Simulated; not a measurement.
# HfSiOs: the cost of one run

Method: DFT PBE, scalar-relativistic, plane waves, PAW.

## (1) The starting structure

It takes space group P6_3/mmc (No. 194, hexagonal). Conventional cell: a = 3.544 Å, b = 3.544 Å, c = 8.785 Å, α = 90.00°, β = 90.00°, γ = 120.00°. Hf (site symmetry -3m) is surrounded by 6 Si at 3.00 Å and 6 Os at 3.00 Å. Si (site symmetry -6m2) is surrounded by 3 Os at 2.05 Å. Around Os (site symmetry -6m2) lie 3 Si at 2.05 Å.

Coordinates:

```xyz
6
Lattice="3.5435 0.0000 0.0000 -1.7718 3.0688 0.0000 0.0000 0.0000 8.7852" Properties=species:S:1:pos:R:3 pbc="T T T"
Hf    0.0000    0.0000    0.0000
Hf    0.0000    0.0000    4.3926
Si    0.0000    2.0459    6.5889
Si    1.7718    1.0229    2.1963
Os    0.0000    2.0459    2.1963
Os    1.7718    1.0229    6.5889
```

This is candidate A: KZnP type (P6_3/mmc, No. 194).

(A quick probe on a coarse mesh, which set the mesh and smearing, is not shown.)

## (3) Coarse relaxation (candidate A)

Contents of input.yaml:

```yaml
crystal:
  lattice:
    - [3.5435257329, 0.0, 0.0]
    - [-1.7717628664, 3.0687833036, 0.0]
    - [0.0, 0.0, 8.7851750056]
  atoms:
    - { symbol: Hf, position: [0.0, 0.0, 0.0] }
    - { symbol: Hf, position: [0.0, 0.0, 0.5] }
    - { symbol: Si, position: [0.3333333333, 0.6666666667, 0.75] }
    - { symbol: Si, position: [0.6666666667, 0.3333333333, 0.25] }
    - { symbol: Os, position: [0.3333333333, 0.6666666667, 0.25] }
    - { symbol: Os, position: [0.6666666667, 0.3333333333, 0.75] }
basis:
  ecutwfc: 420
kpoints:
  mp_grid: { grid: [6, 6, 2] }
hamiltonian:
  xc: pbe
scf:
  occupations: { method: gaussian, width: 0.1 }
  lower_state_search: "off"
output:
  forces: true
  stress: true
  eigenvalues: true
relax:
  adjacent_minimum: "off"
  f_tol: 0.04
  max_steps: 70
  cell: { stress_tol: 0.4 }
```

Started as:

```console
$ dft run input.yaml --threads 1 --pin off --max-ram 2560MiB --backend cpu --events-out ev --progress --plain --runs-dir out
```

**Question.** How long does this run take on 1 thread of Arm Neoverse V2, shared host, and how much memory does it need?

About 85 s, with a peak of 0.41 GiB.
